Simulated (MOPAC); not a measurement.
# LaYN2 at PM7: moving one setting at a time

Which settings matter? One reference run, then one change at a time; some changes are unwise on purpose.

Method: PM7, atoms fixed, no spin polarisation, in MOPAC 23.2.5.

## 1. Starting point

The structure is tetragonal, space group P4/mmm (No. 123). The conventional cell has a = 3.620 Å, b = 3.620 Å, c = 5.116 Å, α = 90.00°, β = 90.00°, γ = 90.00°. Y (site symmetry 4/mmm) is surrounded by 6 N at 2.56 Å. N (site symmetry 4/mmm) has 2 Y at 2.56 Å and 4 La at 2.56 Å as nearest neighbours. La (site symmetry 4/mmm) is surrounded by 6 N at 2.56 Å. Around N (site symmetry 4/mmm) lie 2 La at 2.56 Å and 4 Y at 2.56 Å.

Coordinates:

```
Y N La
1.0
     3.62033    0.00000    0.00000
     0.00000    3.62033    0.00000
     0.00000    0.00000    5.11602
Y N La
1 2 1
Direct
  0.00000 0.00000 0.00000
  0.00000 0.00000 0.50000
  0.50000 0.50000 0.00000
  0.50000 0.50000 0.50000
```

The structure type (ordered alloy on rocksalt lattice) is imposed and need not be the compound's stable one.

## 2. The reference run

The gap of PM6 and PM7 is a difference of Hartree-Fock-like orbital energies, with no screening; it often comes out too large, and it hangs on the parameters.

run.mop

```
PM7 1SCF GRADIENTS AUX(PRECISION=6) THREADS=1
crystal as a cluster of 3x3x2 conventional cells

Y 0.000000 1 0.000000 1 0.000000 1
N 0.000000 1 0.000000 1 2.558010 1
La 1.810167 1 1.810167 1 2.558010 1
N 1.810167 1 1.810167 1 0.000000 1
Y 0.000000 1 0.000000 1 5.116020 1
N 0.000000 1 0.000000 1 7.674030 1
La 1.810167 1 1.810167 1 7.674030 1
N 1.810167 1 1.810167 1 5.116020 1
Y 0.000000 1 3.620333 1 0.000000 1
N 0.000000 1 3.620333 1 2.558010 1
La 1.810167 1 5.430500 1 2.558010 1
N 1.810167 1 5.430500 1 0.000000 1
Y 0.000000 1 3.620333 1 5.116020 1
N 0.000000 1 3.620333 1 7.674030 1
La 1.810167 1 5.430500 1 7.674030 1
N 1.810167 1 5.430500 1 5.116020 1
Y 0.000000 1 7.240666 1 0.000000 1
N 0.000000 1 7.240666 1 2.558010 1
La 1.810167 1 9.050833 1 2.558010 1
N 1.810167 1 9.050833 1 0.000000 1
Y 0.000000 1 7.240666 1 5.116020 1
N 0.000000 1 7.240666 1 7.674030 1
La 1.810167 1 9.050833 1 7.674030 1
N 1.810167 1 9.050833 1 5.116020 1
Y 3.620333 1 0.000000 1 0.000000 1
N 3.620333 1 0.000000 1 2.558010 1
La 5.430500 1 1.810167 1 2.558010 1
N 5.430500 1 1.810167 1 0.000000 1
Y 3.620333 1 0.000000 1 5.116020 1
N 3.620333 1 0.000000 1 7.674030 1
La 5.430500 1 1.810167 1 7.674030 1
N 5.430500 1 1.810167 1 5.116020 1
Y 3.620333 1 3.620333 1 0.000000 1
N 3.620333 1 3.620333 1 2.558010 1
La 5.430500 1 5.430500 1 2.558010 1
N 5.430500 1 5.430500 1 0.000000 1
Y 3.620333 1 3.620333 1 5.116020 1
N 3.620333 1 3.620333 1 7.674030 1
La 5.430500 1 5.430500 1 7.674030 1
N 5.430500 1 5.430500 1 5.116020 1
Y 3.620333 1 7.240666 1 0.000000 1
N 3.620333 1 7.240666 1 2.558010 1
La 5.430500 1 9.050833 1 2.558010 1
N 5.430500 1 9.050833 1 0.000000 1
Y 3.620333 1 7.240666 1 5.116020 1
N 3.620333 1 7.240666 1 7.674030 1
La 5.430500 1 9.050833 1 7.674030 1
N 5.430500 1 9.050833 1 5.116020 1
Y 7.240666 1 0.000000 1 0.000000 1
N 7.240666 1 0.000000 1 2.558010 1
La 9.050833 1 1.810167 1 2.558010 1
N 9.050833 1 1.810167 1 0.000000 1
Y 7.240666 1 0.000000 1 5.116020 1
N 7.240666 1 0.000000 1 7.674030 1
La 9.050833 1 1.810167 1 7.674030 1
N 9.050833 1 1.810167 1 5.116020 1
Y 7.240666 1 3.620333 1 0.000000 1
N 7.240666 1 3.620333 1 2.558010 1
La 9.050833 1 5.430500 1 2.558010 1
N 9.050833 1 5.430500 1 0.000000 1
Y 7.240666 1 3.620333 1 5.116020 1
N 7.240666 1 3.620333 1 7.674030 1
La 9.050833 1 5.430500 1 7.674030 1
N 9.050833 1 5.430500 1 5.116020 1
Y 7.240666 1 7.240666 1 0.000000 1
N 7.240666 1 7.240666 1 2.558010 1
La 9.050833 1 9.050833 1 2.558010 1
N 9.050833 1 9.050833 1 0.000000 1
Y 7.240666 1 7.240666 1 5.116020 1
N 7.240666 1 7.240666 1 7.674030 1
La 9.050833 1 9.050833 1 7.674030 1
N 9.050833 1 9.050833 1 5.116020 1
Tv 10.860999 1 0.000000 1 0.000000 1
Tv 0.000000 1 10.860999 1 0.000000 1
Tv 0.000000 1 0.000000 1 10.232040 1
```

Started as:

```
$ mopac run.mop
```

Output:

```text
be used
 *  1SCF       - DO 1 SCF AND THEN STOP
 *  THREADS=1  - MULTI-THREADING NOT USED
 *  T=         - A TIME OF 172800.0 SECONDS REQUESTED
 *  DUMP=N     - RESTART FILE WRITTEN EVERY 7200.0 SECONDS REQUESTED
 *  AUX        - OUTPUT AUXILIARY INFORMATION
 *  GRADIENTS  - ALL GRADIENTS TO BE PRINTED
 *******************************************************************************
PM7 1SCF GRADIENTS AUX(PRECISION=6) THREADS=1
 crystal as a cluster of 3x3x2 conventional cells

   ATOM   CHEMICAL          X               Y               Z
  NUMBER   SYMBOL      (ANGSTROMS)     (ANGSTROMS)     (ANGSTROMS)

     1       Y          0.00000000  *   0.00000000  *   0.00000000  *
     2       N          0.00000000  *   0.00000000  *   2.55801000  *
     3      La          1.81016700  *   1.81016700  *   2.55801000  *
[... 71 lines of this table left out ...]
    75      Tv          0.00000000  *   0.00000000  *  10.23204000  *

                   THE SYSTEM IS A SOLID

                UNIT CELL TRANSLATION VECTORS

              X                Y              Z
    T1 =    10.8609990      0.0000000      0.0000000
    T2 =     0.0000000     10.8609990      0.0000000
    T3 =     0.0000000      0.0000000     10.2320400

          CARTESIAN COORDINATES

    NO.       ATOM           X           Y           Z

     1         Y          0.0000      0.0000      0.0000
     2         N          0.0000      0.0000      2.5580
     3        La          1.8102      1.8102      2.5580
[... 68 lines of this table left out ...]
    72         N          9.0508      9.0508      5.1160

 General Reference for PM7:
 "Optimization of Parameters for Semiempirical Methods VI: More Modifications to the
 NDDO Approximations and Re-optimization of Parameters", J. J. P. Stewart, J. Mol. Mod., 1:32, 19 (2013)

           Empirical Formula: N36 Y18 La18  =    72 atoms

      RHF CALCULATION, NO. OF DOUBLY OCCUPIED LEVELS = 144

                   THE SYSTEM IS A SOLID

                UNIT CELL TRANSLATION VECTORS

              X                Y              Z
    T1 =    10.8609990      0.0000000      0.0000000
    T2 =     0.0000000     10.8609990      0.0000000
    T3 =     0.0000000      0.0000000     10.2320400

 -------------------------------------------------------------------------------
 PM7 1SCF GRADIENTS AUX(PRECISION=6) THREADS=1
 crystal as a cluster of 3x3x2 conventional cells

     1SCF WAS SPECIFIED, SO BFGS WAS NOT USED
     SCF FIELD WAS ACHIEVED

                              PM7 CALCULATION
                                                       MOPAC v23.2.5 Linux

          FINAL HEAT OF FORMATION =      -6257.45716 KCAL/MOL =  -26181.20078 KJ/MOL
          H.o.F. per unit cell    =       -347.63651 KCAL, for 18 unit cells, unit cell = N2 Y1 La1

          GRADIENT NORM           =       1027.03176          =       121.03686 PER ATOM
          IONIZATION POTENTIAL    =          7.349608 EV
          HOMO LUMO ENERGIES (EV) =         -7.350 -4.672
          NO. OF FILLED LEVELS    =        144
          MOLECULAR WEIGHT        =       4604.8554         POINT GROUP:  Cs

          VOLUME OF UNIT CELL     =       1206.985 CUBIC ANGSTROMS

          DENSITY                 =          6.335 GRAMS/CC
                              A   =         10.861 ANGSTROMS
                              B   =         10.861 ANGSTROMS
                              C   =         10.232 ANGSTROMS
                            ALPHA =         90.000 DEGREES
                            BETA  =         90.000 DEGREES
                            GAMMA =         90.000 DEGREES

           Pressure required to constrain translation vectors
           Tv(  73)  Pressure: -31.94 GPa
           Tv(  74)  Pressure: -31.92 GPa
           Tv(  75)  Pressure: -43.00 GPa

           Stress tensor in GPa using Voigt notation (xx, yy, zz, yz, xz, xy):
               31.954    31.937    43.012    -0.002    -0.002     0.574

          SCF CALCULATIONS        =          1

          WALL-CLOCK TIME         =     18.812 SECONDS
          COMPUTATION TIME        =     18.811 SECONDS

          LARGEST ATOMIC GRADIENTS

          Atom     Label                     Cartesian Gradients           Cartesian Coordinates       |Gradient|
                                           X          Y          Z        X          Y          Z

[... 6 lines left out ...]
       FINAL  POINT  AND  DERIVATIVES
[... 201 lines left out ...]
    200         67 La    CARTESIAN Y     9.050833      0.051674  KCAL/ANGSTROM
    201         67 La    CARTESIAN Z     2.558010      0.037848  KCAL/ANGSTROM
    202         68  N    CARTESIAN X     9.050833     -0.043976  KCAL/ANGSTROM
    203         68  N    CARTESIAN Y     9.050833     -0.066661  KCAL/ANGSTROM
    204         68  N    CARTESIAN Z     0.000000     -0.321954  KCAL/ANGSTROM
    205         69  Y    CARTESIAN X     7.240666      0.316689  KCAL/ANGSTROM
    206         69  Y    CARTESIAN Y     7.240666      0.065270  KCAL/ANGSTROM
    207         69  Y    CARTESIAN Z     5.116020     -0.225251  KCAL/ANGSTROM
    208         70  N    CARTESIAN X     7.240666     -0.090968  KCAL/ANGSTROM
    209         70  N    CARTESIAN Y     7.240666     -0.127228  KCAL/ANGSTROM
    210         70  N    CARTESIAN Z     7.674030      0.008130  KCAL/ANGSTROM
    211         71 La    CARTESIAN X     9.050833      0.030246  KCAL/ANGSTROM
    212         71 La    CARTESIAN Y     9.050833      0.054331  KCAL/ANGSTROM
    213         71 La    CARTESIAN Z     7.674030     -0.077571  KCAL/ANGSTROM
    214         72  N    CARTESIAN X     9.050833     -0.035099  KCAL/ANGSTROM
    215         72  N    CARTESIAN Y     9.050833     -0.021810  KCAL/ANGSTROM
    216         72  N    CARTESIAN Z     5.116020      0.342814  KCAL/ANGSTROM
    217         73 Tv    CARTESIAN X    10.860999    510.900687  KCAL/ANGSTROM
    218         73 Tv    CARTESIAN Y     0.000000      9.344877  KCAL/ANGSTROM
    219         73 Tv    CARTESIAN Z     0.000000     -0.011460  KCAL/ANGSTROM
    220         74 Tv    CARTESIAN X     0.000000      9.356685  KCAL/ANGSTROM
    221         74 Tv    CARTESIAN Y    10.860999    510.496903  KCAL/ANGSTROM
    222         74 Tv    CARTESIAN Z     0.000000     -0.002860  KCAL/ANGSTROM
    223         75 Tv    CARTESIAN X     0.000000     -0.011399  KCAL/ANGSTROM
    224         75 Tv    CARTESIAN Y     0.000000     -0.007850  KCAL/ANGSTROM
    225         75 Tv    CARTESIAN Z    10.232040    730.058969  KCAL/ANGSTROM

   ATOM   CHEMICAL          X               Y               Z
  NUMBER   SYMBOL      (ANGSTROMS)     (ANGSTROMS)     (ANGSTROMS)

     1       Y          0.00000000  *   0.00000000  *   0.00000000  *
     2       N          0.00000000  *   0.00000000  *   2.55801000  *
     3      La          1.81016700  *   1.81016700  *   2.55801000  *
[... 71 lines of this table left out ...]
    75      Tv          0.00000000  *   0.00000000  *  10.23204000  *

                             CARTESIAN COORDINATES

   1    Y        0.000000000     0.000000000     0.000000000
   2    N        0.000000000     0.000000000     2.558010000
   3   La        1.810167000     1.810167000     2.558010000
[... 68 lines of this table left out ...]
  72    N        9.050833000     9.050833000     5.116020000

           Empirical Formula: N36 Y18 La18  =    72 atoms

                  EIGENVALUES
 -38.33818 -35.33072 -32.77303 -32.77275 -32.77215 -32.77207 -31.45086 -31.45040
 -31.44817 -31.44789 -30.67608 -30.67547 -30.67323 -30.67259 -30.27482 -30.27428
 -30.27269 -30.27258 -30.08596 -30.08514 -30.08202 -30.08117 -28.63632 -28.63596
[... 55 lines of this table left out ...]
  92.72245  92.72307  92.72376  92.72481

              NET ATOMIC CHARGES AND DIPOLE CONTRIBUTIONS

  ATOM NO.   TYPE          CHARGE      No. of ELECS.   s-Pop       p-Pop       d-Pop
    1          Y           1.345378        1.6546     0.70762     0.94583     0.00117
    2          N          -1.549531        6.5495     1.82092     4.72861
    3         La           1.721589        1.2784     0.26127     0.13178     0.88537
[... 68 lines of this table left out ...]
   72          N          -1.516011        6.5160     1.83243     4.68358

          ATOMIC ORBITAL ELECTRON POPULATIONS

     Atom    s        px        py        pz      x^2-y^2     xz        z^2       yz        xy
    1  Y   0.70762   0.32433   0.32453   0.29697   0.00007   0.00006   0.00048   0.00006   0.00051
    2  N   1.82092   1.63470   1.63676   1.45715
    3 La   0.26127   0.04212   0.04213   0.04753   0.12020   0.11147   0.26218   0.11145   0.28005
[... 68 lines of this table left out ...]
   72  N   1.83243   1.47160   1.46677   1.74521

 **********************
 *                    *
 * JOB ENDED NORMALLY *
 *                    *
 **********************

 TOTAL JOB TIME:            18.88 SECONDS

 == MOPAC DONE ==
```

Run time: 19 s. Hardware: 1 thread of Arm Neoverse V2, shared host; peak memory 0.061 GiB.

Gap 2.68 eV. The 72 atoms of the cluster fold only a few k-points onto the zone centre, so gap and energy may not be converged in the cluster's size. The state is unphysical (a heat of formation of -87 kcal/mol an atom), so these numbers say nothing of the crystal.

## 3. Change: method = MNDO

Changes to run.mop since step 2:

```diff
@@ -1,2 +1,2 @@
-PM7 1SCF GRADIENTS AUX(PRECISION=6) THREADS=1
+MNDO 1SCF GRADIENTS AUX(PRECISION=6) THREADS=1
 crystal as a cluster of 3x3x2 conventional cells
```

Started as:

```
$ mopac run.mop
```

Output:

```text
[... start of the log left out ...]
    68         N          9.0508      9.0508      0.0000
    69         Y          7.2407      7.2407      5.1160
    70         N          7.2407      7.2407      7.6740
    71        La          9.0508      9.0508      7.6740
    72         N          9.0508      9.0508      5.1160

  N: (MNDO): M.J.S. DEWAR, W. THIEL, J. AM. CHEM. SOC., 99, 4899, (1977)
 DATA ARE NOT AVAILABLE FOR ELEMENT NO. 39
 DATA ARE NOT AVAILABLE FOR ELEMENT NO. 57
  (Parameters are available if AM1 SPARKLE is used)
  (Parameters are available if PM3 SPARKLE is used)
  (Parameters are available if PM6 SPARKLE is used)

          SOME ELEMENTS HAVE BEEN SPECIFIED FOR WHICH
          NO PARAMETERS ARE AVAILABLE.  CALCULATION STOPPED.

          Parameters for some elements are missing

           Empirical Formula: N36 Y18 La18  =    72 atoms

 ******************************************************************************
 *                                                                            *
 *     Error and normal termination messages reported in this calculation     *
 *                                                                            *
 * Parameters for some elements are missing                                   *
 * JOB ENDED NORMALLY                                                         *
 *                                                                            *
 ******************************************************************************

 TOTAL JOB TIME:             0.00 SECONDS

 == MOPAC DONE ==
```

It took 0.04 s on 1 thread of Arm Neoverse V2, shared host; peak memory 0.014 GiB.

The program refused the job: «Parameters for some elements are missing».

## 4. Change: CUTOFP = 10

Changes to run.mop since step 3:

```diff
@@ -1,2 +1,2 @@
-MNDO 1SCF GRADIENTS AUX(PRECISION=6) THREADS=1
+PM7 1SCF CUTOFP=10 GRADIENTS AUX(PRECISION=6) THREADS=1
 crystal as a cluster of 3x3x2 conventional cells
```

Started as:

```
$ mopac run.mop
```

Output:

```text
be used
 *  1SCF       - DO 1 SCF AND THEN STOP
 *  THREADS=1  - MULTI-THREADING NOT USED
 *  T=         - A TIME OF 172800.0 SECONDS REQUESTED
 *  DUMP=N     - RESTART FILE WRITTEN EVERY 7200.0 SECONDS REQUESTED
 *  CUTOFP=    - CUTOFF FOR POLYMER ELECTROSTATICS = 10.00A
 *  AUX        - OUTPUT AUXILIARY INFORMATION
 *  GRADIENTS  - ALL GRADIENTS TO BE PRINTED
 *******************************************************************************
PM7 1SCF CUTOFP=10 GRADIENTS AUX(PRECISION=6) THREADS=1
 crystal as a cluster of 3x3x2 conventional cells

   ATOM   CHEMICAL          X               Y               Z
  NUMBER   SYMBOL      (ANGSTROMS)     (ANGSTROMS)     (ANGSTROMS)

     1       Y          0.00000000  *   0.00000000  *   0.00000000  *
     2       N          0.00000000  *   0.00000000  *   2.55801000  *
     3      La          1.81016700  *   1.81016700  *   2.55801000  *
[... 71 lines of this table left out ...]
    75      Tv          0.00000000  *   0.00000000  *  10.23204000  *

                   THE SYSTEM IS A SOLID

                UNIT CELL TRANSLATION VECTORS

              X                Y              Z
    T1 =    10.8609990      0.0000000      0.0000000
    T2 =     0.0000000     10.8609990      0.0000000
    T3 =     0.0000000      0.0000000     10.2320400

          CARTESIAN COORDINATES

    NO.       ATOM           X           Y           Z

     1         Y          0.0000      0.0000      0.0000
     2         N          0.0000      0.0000      2.5580
     3        La          1.8102      1.8102      2.5580
[... 68 lines of this table left out ...]
    72         N          9.0508      9.0508      5.1160

 General Reference for PM7:
 "Optimization of Parameters for Semiempirical Methods VI: More Modifications to the
 NDDO Approximations and Re-optimization of Parameters", J. J. P. Stewart, J. Mol. Mod., 1:32, 19 (2013)

           Empirical Formula: N36 Y18 La18  =    72 atoms

      RHF CALCULATION, NO. OF DOUBLY OCCUPIED LEVELS = 144

                   THE SYSTEM IS A SOLID

                UNIT CELL TRANSLATION VECTORS

              X                Y              Z
    T1 =    10.8609990      0.0000000      0.0000000
    T2 =     0.0000000     10.8609990      0.0000000
    T3 =     0.0000000      0.0000000     10.2320400

 -------------------------------------------------------------------------------
 PM7 1SCF CUTOFP=10 GRADIENTS AUX(PRECISION=6) THREADS=1
 crystal as a cluster of 3x3x2 conventional cells

     1SCF WAS SPECIFIED, SO BFGS WAS NOT USED
     SCF FIELD WAS ACHIEVED

                              PM7 CALCULATION
                                                       MOPAC v23.2.5 Linux

          FINAL HEAT OF FORMATION =      -6661.77476 KCAL/MOL =  -27872.86559 KJ/MOL
          H.o.F. per unit cell    =       -370.09860 KCAL, for 18 unit cells, unit cell = N2 Y1 La1

[... 4 lines left out ...]
          MOLECULAR WEIGHT        =       4604.8554         POINT GROUP:  Cs
[... 35 lines left out ...]
       FINAL  POINT  AND  DERIVATIVES
[... 228 lines left out ...]
   ATOM   CHEMICAL          X               Y               Z
  NUMBER   SYMBOL      (ANGSTROMS)     (ANGSTROMS)     (ANGSTROMS)

     1       Y          0.00000000  *   0.00000000  *   0.00000000  *
     2       N          0.00000000  *   0.00000000  *   2.55801000  *
     3      La          1.81016700  *   1.81016700  *   2.55801000  *
[... 71 lines of this table left out ...]
    75      Tv          0.00000000  *   0.00000000  *  10.23204000  *

                             CARTESIAN COORDINATES

   1    Y        0.000000000     0.000000000     0.000000000
   2    N        0.000000000     0.000000000     2.558010000
   3   La        1.810167000     1.810167000     2.558010000
[... 68 lines of this table left out ...]
  72    N        9.050833000     9.050833000     5.116020000

           Empirical Formula: N36 Y18 La18  =    72 atoms

                  EIGENVALUES
 -38.00846 -35.03041 -32.57980 -32.57950 -32.57865 -32.57858 -31.26735 -31.26680
 -31.26401 -31.26365 -30.54449 -30.54358 -30.54125 -30.54031 -30.17611 -30.17554
 -30.17351 -30.17334 -29.98194 -29.98072 -29.97767 -29.97641 -28.52685 -28.52643
[... 55 lines of this table left out ...]
  93.20043  93.20091  93.20218  93.20321

              NET ATOMIC CHARGES AND DIPOLE CONTRIBUTIONS

  ATOM NO.   TYPE          CHARGE      No. of ELECS.   s-Pop       p-Pop       d-Pop
    1          Y           1.412296        1.5877     0.68365     0.90305     0.00100
    2          N          -1.617467        6.6175     1.82433     4.79314
    3         La           1.780318        1.2197     0.24526     0.12991     0.84451
[... 68 lines of this table left out ...]
   72          N          -1.573960        6.5740     1.83388     4.74008

          ATOMIC ORBITAL ELECTRON POPULATIONS

     Atom    s        px        py        pz      x^2-y^2     xz        z^2       yz        xy
    1  Y   0.68365   0.30967   0.30987   0.28351   0.00006   0.00005   0.00040   0.00005   0.00044
    2  N   1.82433   1.65472   1.65653   1.48189
    3 La   0.24526   0.04150   0.04150   0.04691   0.11289   0.10699   0.25174   0.10698   0.26592
[... 68 lines of this table left out ...]
   72  N   1.83388   1.49396   1.48862   1.75750

 **********************
 *                    *
 * JOB ENDED NORMALLY *
 *                    *
 **********************

 TOTAL JOB TIME:            14.87 SECONDS

 == MOPAC DONE ==
```

Run time: 15 s. Hardware: 1 thread of Arm Neoverse V2, shared host; peak memory 0.059 GiB.

Against the reference run the gap moves by -0.03 eV and the energy by -243.5 meV/atom. The state is unphysical (a heat of formation of -93 kcal/mol an atom), so these numbers say nothing of the crystal.

## 5. Change: method = AM1

Changes to run.mop since step 4:

```diff
@@ -1,2 +1,2 @@
-PM7 1SCF CUTOFP=10 GRADIENTS AUX(PRECISION=6) THREADS=1
+AM1 1SCF GRADIENTS AUX(PRECISION=6) THREADS=1
 crystal as a cluster of 3x3x2 conventional cells
```

Started as:

```
$ mopac run.mop
```

Output:

```text
[... start of the log left out ...]
    65         Y          7.2407      7.2407      0.0000
    66         N          7.2407      7.2407      2.5580
    67        La          9.0508      9.0508      2.5580
    68         N          9.0508      9.0508      0.0000
    69         Y          7.2407      7.2407      5.1160
    70         N          7.2407      7.2407      7.6740
    71        La          9.0508      9.0508      7.6740
    72         N          9.0508      9.0508      5.1160

  N: (AM1): M.J.S. DEWAR ET AL, J. AM. CHEM. SOC. 107 3902-3909 (1985)
 DATA ARE NOT AVAILABLE FOR ELEMENT NO. 39
 La: (AM1): R.O. FREIRE, ET AL, J. PHYS. CHEM. A 110 (17) (2006) 5897.

          SOME ELEMENTS HAVE BEEN SPECIFIED FOR WHICH
          NO PARAMETERS ARE AVAILABLE.  CALCULATION STOPPED.

          Parameters for some elements are missing

           Empirical Formula: N36 Y18 La18  =    72 atoms

 ******************************************************************************
 *                                                                            *
 *     Error and normal termination messages reported in this calculation     *
 *                                                                            *
 * Parameters for some elements are missing                                   *
 * JOB ENDED NORMALLY                                                         *
 *                                                                            *
 ******************************************************************************

 TOTAL JOB TIME:             0.00 SECONDS

 == MOPAC DONE ==
```

It took 0.04 s on 1 thread of Arm Neoverse V2, shared host; peak memory 0.014 GiB.

The program refused the job: «Parameters for some elements are missing».

(Part 1 of 2 ends here.)
